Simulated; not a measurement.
**AlAu4: a trial structure relaxed**

Where does AlAu4 go from the start given, structure listed in a database for this formula (C2/m, No. 12)?

Computed with an electronic-structure code (DFT PBE, scalar-relativistic, plane waves, PAW, unless a step's input says otherwise).

## Step 1: The system as given

The structure is monoclinic, space group C2/m (No. 12). Conventional cell: a = 4.849 Å, b = 3.428 Å, c = 10.918 Å, α = 90.00°, β = 95.08°, γ = 90.00°. Al (site symmetry 2/m) has 6 Au at 2.58 to 2.68 Å as nearest neighbours. Around Au (site symmetry m) lie 3 Al at 2.58 to 2.68 Å and 7 Au at 2.96 to 2.97 Å. Around Au (site symmetry m) lie 10 Au at 2.88 to 2.97 Å.

As a file:

```xyz
5
Lattice="2.4247 -1.7141 0.0000 2.4247 1.7141 0.0000 -0.9672 0.0000 10.8750" Properties=species:S:1:pos:R:3 pbc="T T T"
Al    0.0000    0.0000    0.0000
Au    2.1780    0.0000    8.9387
Au    0.3776    0.0000    6.5897
Au    3.5047    0.0000    4.2853
Au    1.7042    0.0000    1.9363
```

(A quick probe on a coarse mesh, which set the mesh and smearing, is not shown.)

## Step 3: Full relaxation

input.yaml reads:

```yaml
crystal:
  lattice:
    - [2.424715, -1.714097, 0.0]
    - [2.424715, 1.714097, 0.0]
    - [-0.967191, 0.0, 10.875026]
  atoms:
    - { symbol: Al, position: [0.0, 0.0, 0.0] }
    - { symbol: Au, position: [0.613056, 0.613056, 0.821947] }
    - { symbol: Au, position: [0.19871, 0.19871, 0.605949] }
    - { symbol: Au, position: [0.80129, 0.80129, 0.394051] }
    - { symbol: Au, position: [0.386944, 0.386944, 0.178053] }
basis:
  ecutwfc: 420
kpoints:
  mp_grid: { grid: [14, 14, 4] }
hamiltonian:
  xc: pbe
scf:
  occupations: { method: gaussian, width: 0.1 }
output:
  forces: true
  stress: true
  eigenvalues: true
relax:
  adjacent_minimum: "off"
  f_tol: 0.01
  max_steps: 80
  cell: { stress_tol: 0.05 }
```

Run with:

```bash
$ dft run input.yaml --threads 1 --pin off --max-ram 2560MiB --backend cpu --events-out ev --progress --plain --runs-dir out
```

What does the calculation give?

**Answer**, as computed:

Formation energies count from the elements, computed with the same settings in runs not shown here.

```
                          quantity                                                                       value
               cell (conventional)  a = 5.129 Å, b = 3.137 Å, c = 11.094 Å, α = 90.00°, β = 98.04°, γ = 90.00°
                       space group                                                               C2/m (No. 12)
                            volume                                                               17.67 Å³/atom
                   gap on the mesh                                                                none (metal)
formation energy from the elements                                                              -0.148 eV/atom
```

The space group stayed C2/m, and from the first guess the volume went from 18.08 to 17.67 Å³/atom. With -0.15 eV/atom it lies under the elements, which doesn't yet make it stable against other compounds of them. Spin-orbit coupling is left out for Au.

Wall times with 5 atoms in the input: PBE single point, 5.3 s; PBE cell relaxation, 12 min. They ran on one thread of Arm Neoverse V2. The times give a sense of scale, and aren't a controlled comparison. The hosts were shared, so the times are rough. The program was a development build.
